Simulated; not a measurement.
# SrPrI: from a guess to a relaxed structure, part 2 of 4

The task: take a trial cell of SrPrI to zero force and stress.

DFT PBE, scalar-relativistic, plane waves, PAW; 4f electrons in the core of a trivalent norm-conserving potential.

### Step 3. A loose first relaxation

input.yaml reads:

```yaml
crystal:
  lattice:
    - [5.18163466, 0.0, 0.0]
    - [-2.59081733, 4.48742725, 0.0]
    - [0.0, 0.0, 9.48317076]
  atoms:
    - { symbol: Sr, position: [0.33333333, 0.66666667, 0.25] }
    - { symbol: Sr, position: [0.66666667, 0.33333333, 0.75] }
    - { symbol: Pr, position: [0.0, 0.0, 0.0] }
    - { symbol: Pr, position: [0.0, 0.0, 0.5] }
    - { symbol: I, position: [0.33333333, 0.66666667, 0.75] }
    - { symbol: I, position: [0.66666667, 0.33333333, 0.25] }
basis:
  ecutwfc: 660
kpoints:
  mp_grid: { grid: [6, 6, 2] }
hamiltonian:
  xc: pbe
  pseudopotentials:
    kind: paw
    paw: { Pr: "pseudopotentials/pbe/nc/lanthanide_3plus/Pr.nc.paw" }
scf:
  occupations: { method: gaussian, width: 0.1 }
  lower_state_search: "off"
output:
  forces: true
  stress: true
  eigenvalues: true
relax:
  adjacent_minimum: "off"
  f_tol: 0.04
  max_steps: 70
  cell: { stress_tol: 0.4 }
```

The run is started by

```console
$ dft run input.yaml --threads 1 --pin off --max-ram 2560MiB --backend cpu --events-out ev --progress --plain --runs-dir out
```

What it wrote:

```text
Warning: RAYON_NUM_THREADS=1 ignored (pool sized by the plan → 1); use --threads N
Pr: read from a norm-conserving record beside PAW files; such a site has no one-centre terms, and under a hybrid no exact exchange with its core (scaled_semilocal), whatever hamiltonian.pseudopotentials.frozen_core_exchange says
Engine: dft, x86_64-unknown-linux-gnu
Pseudopotentials: kind: paw
Pseudopotential: Sr, paw, valence charge 10, recommended cutoff 420 eV (normal), Sr.paw
Pseudopotential: Pr, nc, valence charge 11, recommended cutoff 653.07327 eV (normal), <dir>
Pseudopotential: I, paw, valence charge 17, recommended cutoff 420 eV (normal), I.paw
Functional definition: PBE
  parameter kappa = 0.804
  parameter beta = 0.06672455060314922
  exchange = pbe_x(kappa = kappa, mu = beta*pi^2/3)
  correlation = pbe_c(beta = beta)
Crystal: 6 atoms, lattice volume = 220.505 Å³
Basis set: ecut = 660 eV, 8499 PW (Γ), exchange–correlation on 90×90×160 points (8 copies of the dense FFT grid, shifted against one another)
Bands: 46, of which v1, the nominal top of the filled ones, is band 38 counted from 1 (37 counted from 0)
Symmetry: 24 space group operations
Space group: P63/mmc (ITA 194), of the structure as read, at distance tolerance 6.0e-5 Å
k-points: 14 of 72
Non-local potential: Sr, projectors of the file, l = 0: 3, l = 1: 2, l = 2: 2
Non-local potential: Pr, projectors of the file, l = 0: 2, l = 1: 2, l = 2: 2, l = 3: 1
Non-local potential: I, projectors of the file, l = 0: 2, l = 1: 2, l = 2: 2, l = 3: 2
PAW form: soft (Blöchl's): semilocal exchange-correlation on the pseudo side does not see the compensation charge
PAW one-centre angular grid: Sr, 110 points (default); XC on 64 Gauss nodes
PAW one-centre angular grid: I, 590 points (default); XC on 64 Gauss nodes
Initial density: superposition of atomic densities (chi_scale 0.1, normalization cell, long waves kept (reshape's long-wave potential 0.00 eV rms))
Initial wavefunctions: pseudopotential atomic-orbital guess
Functional: x = pbe(κ = 0.804, μ = 0.2195149727645171), c = pbe(β = 0.06672455060314922)
SCF iter   1: F=—  HF=-24130.910575 eV  |F-HF|=—  |Δ(HF+E_count)|=         —  Δρ=7.76e-2  dr2=4.34e1  ethr=3.10e-3  ⟨swp⟩=8.9  Hψ=2894  notcnv=0
preconditioner: auto → Kerker (q_TF=auto, 2.284 Å⁻¹)  [metal: Δε(μ)=0.046 eV  Ē_g=4.292 eV  σ=0.100 eV  W_gap=0.25  n_scr=36 (ndim 8)  ℏωp=12.3 eV  f_vac=0.000  D(μ)=11.62/eV (n_scr^D=110)]
SCF iter   2: F=—  HF=-24121.644783 eV  |F-HF|=—  |Δ(HF+E_count)|=    9.27e0  Δρ=3.37e-2  dr2=8.42e0  ethr=3.10e-3  ⟨swp⟩=4.9  Hψ=1694  notcnv=0  defer=19
SCF iter   3: F=—  HF=-24119.043365 eV  |F-HF|=—  |Δ(HF+E_count)|=    2.60e0  Δρ=8.72e-3  dr2=4.74e-1  ethr=3.10e-3  ⟨swp⟩=4.4  Hψ=1332  notcnv=0  defer=21
SCF iter   4: F=—  HF=-24118.944883 eV  |F-HF|=—  |Δ(HF+E_count)|=   9.85e-2  Δρ=3.42e-3  dr2=3.20e-2  ethr=6.23e-4  ⟨swp⟩=3.4  Hψ=1117  notcnv=0  defer=21
SCF iter   5: F=—  HF=-24118.947344 eV  |F-HF|=—  |Δ(HF+E_count)|=   2.46e-3  Δρ=6.34e-4  dr2=1.03e-3  ethr=4.21e-5  ⟨swp⟩=2.9  Hψ=1043  notcnv=0  defer=21
SCF iter   6: F=—  HF=-24118.947831 eV  |F-HF|=—  |Δ(HF+E_count)|=   4.87e-4  Δρ=1.74e-4  dr2=8.65e-5  ethr=1.36e-6  ⟨swp⟩=2.1  Hψ=1051  notcnv=0  defer=21
SCF iter   7: F=—  HF=-24118.947750 eV  |F-HF|=—  |Δ(HF+E_count)|=   8.05e-5  Δρ=4.53e-5  dr2=6.93e-6  ethr=1.14e-7  ⟨swp⟩=2.4  Hψ=908  notcnv=0  defer=21
SCF iter   8: F=—  HF=-24118.947752 eV  |F-HF|=—  |Δ(HF+E_count)|=   1.57e-6  Δρ=1.11e-5  dr2=4.42e-7  ethr=9.11e-9  ⟨swp⟩=2.6  Hψ=1072  notcnv=0  defer=21
SCF iter   9: F=-24118.947752 eV  HF=-24118.947752 eV  |F-HF|=7.19e-9  |Δ(HF+E_count)|=   2.17e-8  Δρ=2.79e-6  dr2=3.46e-8  ethr=1.32e-10  ⟨swp⟩=16.1  Hψ=3958  notcnv=0
SCF 1 converged in 9 iterations: F = -24118.947752 eV  dr2 = 3.46e-8
relax step   1: F+E_penalty+E_count = -24118.94775179 eV  Δ(F+E_penalty+E_count) = +0.000e0 eV  max|allowed force component| = 7.479e-17 eV/Å  Δτ_max = 0.0000 Å  P = +4.526 GPa  Ω = 220.505 Å³  (9 SCF iters, dr2 threshold 1.00e-7 eV, accepted)
Crystal: 6 atoms, lattice volume = 240.307 Å³
Basis set: ecut = 660 eV, 9243 PW (Γ), exchange–correlation on 90×90×160 points (8 copies of the dense FFT grid, shifted against one another)
Initial density: handed on by an earlier stage of this run
Initial wavefunctions: those handed on with the density
iter 1 solved again at ethr=3.18e-4 eV; its pass at ethr=3.10e-3 eV (dr2=2.42e-1 eV) is discarded
SCF iter   1: F=—  HF=-24119.604263 eV  |F-HF|=—  |Δ(HF+E_count)|=         —  Δρ=5.66e-3  dr2=2.44e-1  ethr=3.18e-4  ⟨swp⟩=1.6  Hψ=3854  notcnv=0
preconditioner: auto → Kerker (q_TF=auto, 2.252 Å⁻¹)  [metal: Δε(μ)=0.040 eV  Ē_g=4.044 eV  σ=0.100 eV  W_gap=0.22  n_scr=36 (ndim 8)  ℏωp=10.7 eV  f_vac=0.000  D(μ)=9.13/eV (n_scr^D=66)]
SCF iter   2: F=—  HF=-24119.552047 eV  |F-HF|=—  |Δ(HF+E_count)|=   5.22e-2  Δρ=3.41e-3  dr2=9.43e-2  ethr=3.18e-4  ⟨swp⟩=1.9  Hψ=709  notcnv=0
SCF iter   3: F=—  HF=-24119.524210 eV  |F-HF|=—  |Δ(HF+E_count)|=   2.78e-2  Δρ=9.94e-4  dr2=2.77e-3  ethr=1.24e-4  ⟨swp⟩=2.4  Hψ=870  notcnv=0
SCF iter   4: F=—  HF=-24119.524556 eV  |F-HF|=—  |Δ(HF+E_count)|=   3.46e-4  Δρ=3.39e-4  dr2=4.69e-4  ethr=3.65e-6  ⟨swp⟩=2.2  Hψ=1163  notcnv=0
SCF iter   5: F=—  HF=-24119.524464 eV  |F-HF|=—  |Δ(HF+E_count)|=   9.11e-5  Δρ=7.19e-5  dr2=2.24e-5  ethr=6.17e-7  ⟨swp⟩=2.0  Hψ=836  notcnv=0
SCF iter   6: F=—  HF=-24119.524471 eV  |F-HF|=—  |Δ(HF+E_count)|=   6.24e-6  Δρ=2.13e-5  dr2=1.70e-6  ethr=2.95e-8  ⟨swp⟩=2.6  Hψ=960  notcnv=0
SCF iter   7: F=-24119.524471 eV  HF=-24119.524471 eV  |F-HF|=1.17e-8  |Δ(HF+E_count)|=   3.50e-7  Δρ=5.42e-6  dr2=1.16e-7  ethr=7.89e-10  ⟨swp⟩=12.3  Hψ=3462  notcnv=0
SCF 2 converged in 7 iterations: F = -24119.524471 eV  dr2 = 1.16e-7
relax step   2: F+E_penalty+E_count = -24119.52447103 eV  Δ(F+E_penalty+E_count) = -5.767e-1 eV  max|allowed force component| = 7.633e-17 eV/Å  Δτ_max = 0.0000 Å  P = +1.295 GPa  Ω = 240.307 Å³  energy of the carried Pulay correction = -1.596e-4 eV  (7 SCF iters, dr2 threshold 6.00e-7 eV, accepted)
Crystal: 6 atoms, lattice volume = 247.515 Å³
Basis set: ecut = 660 eV, 9547 PW (Γ), exchange–correlation on 90×90×160 points (8 copies of the dense FFT grid, shifted against one another)
iter 1 solved again at ethr=1.38e-4 eV; its pass at ethr=3.10e-3 eV (dr2=1.05e-1 eV) is discarded
SCF iter   1: F=—  HF=-24119.809946 eV  |F-HF|=—  |Δ(HF+E_count)|=         —  Δρ=3.58e-3  dr2=1.05e-1  ethr=1.38e-4  ⟨swp⟩=1.8  Hψ=3964  notcnv=0
preconditioner: auto → Kerker (q_TF=auto, 2.241 Å⁻¹)  [metal: Δε(μ)=0.024 eV  Ē_g=3.821 eV  σ=0.100 eV  W_gap=0.14  n_scr=42 (ndim 8)  ℏωp=10.6 eV  f_vac=0.000  D(μ)=12.26/eV (n_scr^D=110)]
SCF iter   2: F=—  HF=-24119.795520 eV  |F-HF|=—  |Δ(HF+E_count)|=   1.44e-2  Δρ=2.23e-3  dr2=4.33e-2  ethr=1.38e-4  ⟨swp⟩=1.0  Hψ=644  notcnv=0
SCF iter   3: F=—  HF=-24119.787513 eV  |F-HF|=—  |Δ(HF+E_count)|=   8.01e-3  Δρ=5.49e-4  dr2=9.94e-4  ethr=5.70e-5  ⟨swp⟩=2.0  Hψ=824  notcnv=0
SCF iter   4: F=—  HF=-24119.787735 eV  |F-HF|=—  |Δ(HF+E_count)|=   2.22e-4  Δρ=1.65e-4  dr2=1.72e-4  ethr=1.31e-6  ⟨swp⟩=2.2  Hψ=1024  notcnv=0
SCF iter   5: F=—  HF=-24119.787628 eV  |F-HF|=—  |Δ(HF+E_count)|=   1.07e-4  Δρ=4.39e-5  dr2=7.82e-6  ethr=2.27e-7  ⟨swp⟩=2.2  Hψ=956  notcnv=0
SCF iter   6: F=-24119.787628 eV  HF=-24119.787628 eV  |F-HF|=1.29e-8  |Δ(HF+E_count)|=   4.64e-7  Δρ=1.10e-5  dr2=5.44e-7  ethr=7.89e-10  ⟨swp⟩=9.6  Hψ=3907  notcnv=0
SCF 3 converged in 6 iterations: F = -24119.787628 eV  dr2 = 5.44e-7
relax step   3: F+E_penalty+E_count = -24119.78762825 eV  Δ(F+E_penalty+E_count) = -2.632e-1 eV  max|allowed force component| = 6.862e-17 eV/Å  Δτ_max = 0.0000 Å  P = -0.044 GPa  Ω = 247.515 Å³  energy of the carried Pulay correction = -2.152e-4 eV  (6 SCF iters, dr2 threshold 6.00e-7 eV, accepted)
[... from here on, the SCF cycles and remarks between the steps are left out ...]
relax step   4: F+E_penalty+E_count = -24120.03263609 eV  Δ(F+E_penalty+E_count) = -2.450e-1 eV  max|allowed force component| = 3.701e-17 eV/Å  Δτ_max = 0.0000 Å  P = -0.482 GPa  Ω = 245.252 Å³  energy of the carried Pulay correction = -1.991e-4 eV  (7 SCF iters, dr2 threshold 6.00e-7 eV, accepted)
relax step   5: F+E_penalty+E_count = -24120.31846563 eV  Δ(F+E_penalty+E_count) = -2.858e-1 eV  max|allowed force component| = 5.715e-17 eV/Å  Δτ_max = 0.0000 Å  P = -0.565 GPa  Ω = 239.975 Å³  energy of the carried Pulay correction = -1.598e-4 eV  (7 SCF iters, dr2 threshold 6.00e-7 eV, accepted)
relax step   6: F+E_penalty+E_count = -24120.63283650 eV  Δ(F+E_penalty+E_count) = -3.144e-1 eV  max|allowed force component| = 1.889e-17 eV/Å  Δτ_max = 0.0000 Å  P = -0.438 GPa  Ω = 233.386 Å³  energy of the carried Pulay correction = -1.091e-4 eV  (7 SCF iters, dr2 threshold 6.00e-7 eV, accepted)
relax step   7: F+E_penalty+E_count = -24120.87957548 eV  Δ(F+E_penalty+E_count) = -2.467e-1 eV  max|allowed force component| = 7.132e-17 eV/Å  Δτ_max = 0.0000 Å  P = +0.014 GPa  Ω = 224.894 Å³  energy of the carried Pulay correction = -4.133e-5 eV  (7 SCF iters, dr2 threshold 6.00e-7 eV, accepted)
relax step   8: F+E_penalty+E_count = -24120.93817272 eV  Δ(F+E_penalty+E_count) = -5.860e-2 eV  max|allowed force component| = 2.718e-17 eV/Å  Δτ_max = 0.0000 Å  P = +0.788 GPa  Ω = 217.675 Å³  energy of the carried Pulay correction = +1.824e-5 eV  (6 SCF iters, dr2 threshold 6.00e-7 eV, accepted)
relax step   9: F+E_penalty+E_count = -24120.96075786 eV  Δ(F+E_penalty+E_count) = -2.259e-2 eV  max|allowed force component| = 3.701e-17 eV/Å  Δτ_max = 0.0000 Å  P = +0.089 GPa  Ω = 224.744 Å³  energy of the carried Pulay correction = -4.078e-5 eV  (6 SCF iters, dr2 threshold 6.00e-7 eV, accepted)
relax step  10: F+E_penalty+E_count = -24120.98912853 eV  Δ(F+E_penalty+E_count) = -2.837e-2 eV  max|allowed force component| = 3.971e-17 eV/Å  Δτ_max = 0.0000 Å  P = +0.284 GPa  Ω = 224.744 Å³  stress off target by 4.31e-1 GPa  SCF on the basis re-selected at this cell (its energy is not comparable with the rows above)  (5 SCF iters)
relax step  11: F+E_penalty+E_count = -24120.99619562 eV  Δ(F+E_penalty+E_count) = -7.067e-3 eV  max|allowed force component| = 4.086e-17 eV/Å  Δτ_max = 0.0000 Å  P = +0.078 GPa  Ω = 228.100 Å³  energy of the carried Pulay correction = -3.124e-5 eV  (6 SCF iters, dr2 threshold 4.65e-7 eV, accepted)
iter 1 solved again at ethr=2.65e-7 eV; its pass at ethr=3.10e-3 eV (dr2=2.01e-4 eV) is discarded
SCF iter   1: F=—  HF=-24120.996049 eV  |F-HF|=—  |Δ(HF+E_count)|=         —  Δρ=3.91e-5  dr2=8.51e-8  ethr=2.65e-7  ⟨swp⟩=5.3  Hψ=5398  notcnv=0
eigensolver tolerance schedule: the retry pair's looser diagonalisation over-reported the residual by 2366.41 of it (diagonalisation noise at 0.25 of the residual, at the tolerance the schedule requests for it); recorded, not acted on — ethr = c·dr2/N_el stays at c = 1.0e-1
preconditioner: auto → Kerker (q_TF=auto, 2.272 Å⁻¹)  [metal: Δε(μ)=0.053 eV  Ē_g=4.097 eV  σ=0.100 eV  W_gap=0.29  n_scr=52 (ndim 8)  ℏωp=11.0 eV  f_vac=0.000  D(μ)=9.73/eV (n_scr^D=84)]
SCF iter   2: F=—  HF=-24120.996206 eV  |F-HF|=—  |Δ(HF+E_count)|=   1.57e-4  Δρ=1.98e-5  dr2=3.58e-8  ethr=1.12e-10  ⟨swp⟩=4.0  Hψ=1978  notcnv=0
SCF iter   3: F=—  HF=-24120.996220 eV  |F-HF|=—  |Δ(HF+E_count)|=   1.42e-5  Δρ=2.16e-6  dr2=4.56e-9  ethr=4.70e-11  ⟨swp⟩=2.0  Hψ=1190  notcnv=0
SCF iter   4: F=-24120.996220 eV  HF=-24120.996220 eV  |F-HF|=3.64e-8  |Δ(HF+E_count)|=   8.21e-8  Δρ=1.16e-6  dr2=1.17e-9  ethr=5.05e-12  ⟨swp⟩=8.9  Hψ=2790  notcnv=0
SCF 12 converged in 4 iterations: F = -24120.996220 eV  dr2 = 1.17e-9
relax step  12: F+E_penalty+E_count = -24120.99622028 eV  Δ(F+E_penalty+E_count) = -2.466e-5 eV  max|allowed force component| = 5.089e-17 eV/Å  Δτ_max = 0.0000 Å  P = +0.078 GPa  Ω = 228.100 Å³  stress off target by 1.14e-1 GPa  SCF on the basis re-selected at this cell (its energy is not comparable with the rows above)  (4 SCF iters)
basis re-selected at this cell: Δ(F+E_penalty+E_count) = -2.466e-5 eV, ΔP = -0.001 GPa vs the last step (what re-selecting the basis moved, of the pressure what is left beyond the Pulay correction that the steps carried, after the strain that the cell walked since its last selection, with what the two solves' SCF thresholds leave and, on support functions, any second-order correction that the steps lacked; it is no measure of the basis error at this ecutwfc). This SCF's stress stands 1.14e-1 GPa from its target on what of the cell is left free (relax.cell.stress_tol is 4.00e-1 GPa) and its largest allowed force component is 5.09e-17 eV/Å (relax.f_tol is 4.00e-2 eV/Å): within both
SCF converged after 4 iterations
Free energy (F): -24120.996220 eV
Harris-Foulkes:  -24120.996220 eV  (|F-HF|=3.64e-8)
Internal energy: -24120.947585 eV  (E = F + TS)
E sigma→0 (E₀):  -24120.971903 eV
Entropy (-TS):   -0.048635 eV (-8.106 meV/atom)
Fermi energy:    9.308015 eV
--- Per-component energies (eV) ---
  E_band       = -1090.135282
  E_kinetic    = 1333.505959
  E_local      = -6240.240892  (includes V_loc(G=0)·N_el)
  E_nonlocal   = 345.387742
  E_hartree    = 2654.653926
  E_xc         = -1067.212323
  E_vxc        = -927.343142  (∫ρ·V_xc dr)
  E_paw        = -15019.766397  (= ΣΔE_a)
  E_vpaw       = -910.754496  (= ΣTr[D̂ρ^β])
  E_aug_tail   = -0.000049  (compensation charges beyond the density's cutoff)
  E_ewald      = -6127.275553
  E_smearing   = -0.048635  (= −TS)
  E_closure    = -0.000000  (closes the sum)
  Σ components = -24120.996220   (vs F -24120.996220, Δ=0.00e0)
--- Forces (eV/Å), atoms counted from 1 ---
  atom   1  Sr    -0.00000000     0.00000000     0.00000000
  atom   2  Sr    -0.00000000    -0.00000000     0.00000000
  atom   3  Pr    -0.00000000     0.00000000     0.00000000
  atom   4  Pr     0.00000000    -0.00000000     0.00000000
  atom   5  I     -0.00000000    -0.00000000     0.00000000
  atom   6  I      0.00000000     0.00000000     0.00000000
  max |Σ_I F_I| component: 2.08e-17 eV/Å
--- Stress (GPa, compression-positive) ---
        0.113798       0.000000       0.000000
        0.000000       0.113798       0.000000
        0.000000       0.000000       0.005423
  P = ⅓ Tr σ = 0.0777 GPa (0.777 kbar)
--- Band table (eV; the first three rows and the last of 14) ---
  k-point 0: bands = ["-37.6198", "-37.6198", "-37.6198", "-37.6198", "-37.6049", "-37.6049", "-37.6036", "-37.6036", "-37.6036", "-37.6036", "-27.7414", "-27.6277", "-26.9112", "-26.9097", "-10.1278", "-9.7521", "-9.7521", "-9.5875", "-9.5875", "-9.0343", "-9.0326", "-8.9575", "-8.9398", "-8.9398", "-8.8979", "-8.8979", "-5.2141", "-5.0655", "4.2031", "4.2904", "4.2904", "4.8512", "4.8512", "5.1483", "7.0668", "8.5191", "8.5191", "8.6297", "8.9613", "8.9613", "9.9376", "11.0630", "11.0630", "11.1179", "11.1179", "11.3853"]
  k-point 1: bands = ["-37.6198", "-37.6198", "-37.6198", "-37.6198", "-37.6049", "-37.6049", "-37.6036", "-37.6036", "-37.6036", "-37.6036", "-27.6851", "-27.6851", "-26.9104", "-26.9104", "-9.6721", "-9.6721", "-9.6721", "-9.6721", "-9.5936", "-9.5936", "-9.0335", "-9.0335", "-8.9174", "-8.9174", "-8.9174", "-8.9174", "-5.0660", "-5.0660", "4.1378", "4.1378", "4.5139", "4.5139", "4.5139", "4.5139", "8.6321", "8.6321", "9.2197", "9.2197", "9.2197", "9.2197", "10.6025", "10.6025", "10.7020", "10.7020", "10.7020", "10.7020"]
  k-point 2: bands = ["-37.6198", "-37.6198", "-37.6198", "-37.6198", "-37.6049", "-37.6049", "-37.6036", "-37.6036", "-37.6036", "-37.6036", "-27.7413", "-27.6277", "-26.9112", "-26.9098", "-10.1295", "-9.7551", "-9.7514", "-9.5937", "-9.5878", "-9.0292", "-9.0259", "-8.9631", "-8.9357", "-8.9341", "-8.9112", "-8.8993", "-5.1893", "-5.0685", "4.2684", "4.3363", "4.3370", "4.6070", "4.8394", "5.0624", "7.4947", "8.3479", "8.5835", "8.6919", "9.0868", "9.2470", "10.2935", "10.5033", "10.5417", "10.7154", "11.1080", "11.3256"]
  k-point 13: bands = ["-37.6198", "-37.6198", "-37.6198", "-37.6198", "-37.6049", "-37.6049", "-37.6036", "-37.6036", "-37.6036", "-37.6036", "-27.6847", "-27.6847", "-26.9107", "-26.9107", "-9.7018", "-9.7018", "-9.6639", "-9.6639", "-9.6013", "-9.6013", "-9.0201", "-9.0201", "-8.9202", "-8.9202", "-8.9151", "-8.9151", "-5.0220", "-5.0220", "3.9348", "3.9348", "4.4996", "4.4996", "4.7239", "4.7239", "9.3534", "9.3534", "9.5423", "9.5423", "9.5959", "9.5959", "10.1375", "10.1375", "10.1379", "10.1379", "10.8326", "10.8326"]
--- Relaxed structure (10 steps of the walk, 10 accepted, 2 SCFs on fresh bases) ---
  F+E_penalty+E_count = -24120.99622028 eV   max|allowed force component| = 5.089e-17 eV/Å   (the final SCF, on the basis selected at the relaxed cell)
  cell:  # Å, volume = 228.0999 Å³
    - [6.217729931575357, -2.870148725525737e-33, 0.0]
    - [-3.1088649657876783, 5.384712074615137, 0.0]
    - [0.0, 0.0, 6.812881362587145]
  atoms:
    - { symbol: Sr, position: [0.33333333333333337, 0.6666666666666667, 0.24999999999999997] }
    - { symbol: Sr, position: [0.6666666666666667, 0.33333333333333337, 0.75] }
    - { symbol: Pr, position: [3.9043440576757265e-35, -5.36479433919615e-35, -6.752012065859313e-36] }
    - { symbol: Pr, position: [4.2393787942030884e-35, -3.397703081490896e-35, 0.49999999999999994] }
    - { symbol: I, position: [0.33333333333333337, 0.6666666666666667, 0.75] }
    - { symbol: I, position: [0.6666666666666667, 0.33333333333333337, 0.24999999999999997] }
```

It took 8 min on 1 thread of Intel Xeon at 2.50GHz (Skylake/Cascade Lake), shared host; peak memory 0.69 GiB.

Step by step:

```csv
step,E - E(step 1) (eV/cell),largest force component (eV/Å),pressure (GPa),volume (Å³)
1,0.0000,0.0000,4.53,220.50
2,-0.5767,0.0000,1.29,240.31
3,-0.8399,0.0000,-0.04,247.52
4,-1.0849,0.0000,-0.48,245.25
5,-1.3707,0.0000,-0.57,239.97
6,-1.6851,0.0000,-0.44,233.39
7,-1.9318,0.0000,0.01,224.89
8,-1.9904,0.0000,0.79,217.67
9,-2.0130,0.0000,0.09,224.74
10,-2.0414,0.0000,0.28,224.74
11,-2.0484,0.0000,0.08,228.10
12,-2.0485,0.0000,0.08,228.10
```

Step 1 is the start. Steps 10, 12 each repeat the geometry before them on a plane-wave basis chosen anew, so the energy can jump there without any move.

|  | before | after | change |
| --- | --- | --- | --- |
| a (Å) | 5.182 | 6.218 | +20.0 % |
| b (Å) | 5.182 | 6.218 | +20.0 % |
| c (Å) | 9.483 | 6.813 | -28.2 % |
| volume (Å³/atom) | 36.75 | 38.02 | +3.4 % |
| shortest distance (Å) | 2.992 | 3.406 | +13.9 % |
| space group (0.01 Å) | P6_3/mmc | P6_3/mmc | same |

Forces and stress were held to the start's 24 operations: a distortion of lower symmetry was not tested.

(Part 2 of 4 ends here.)
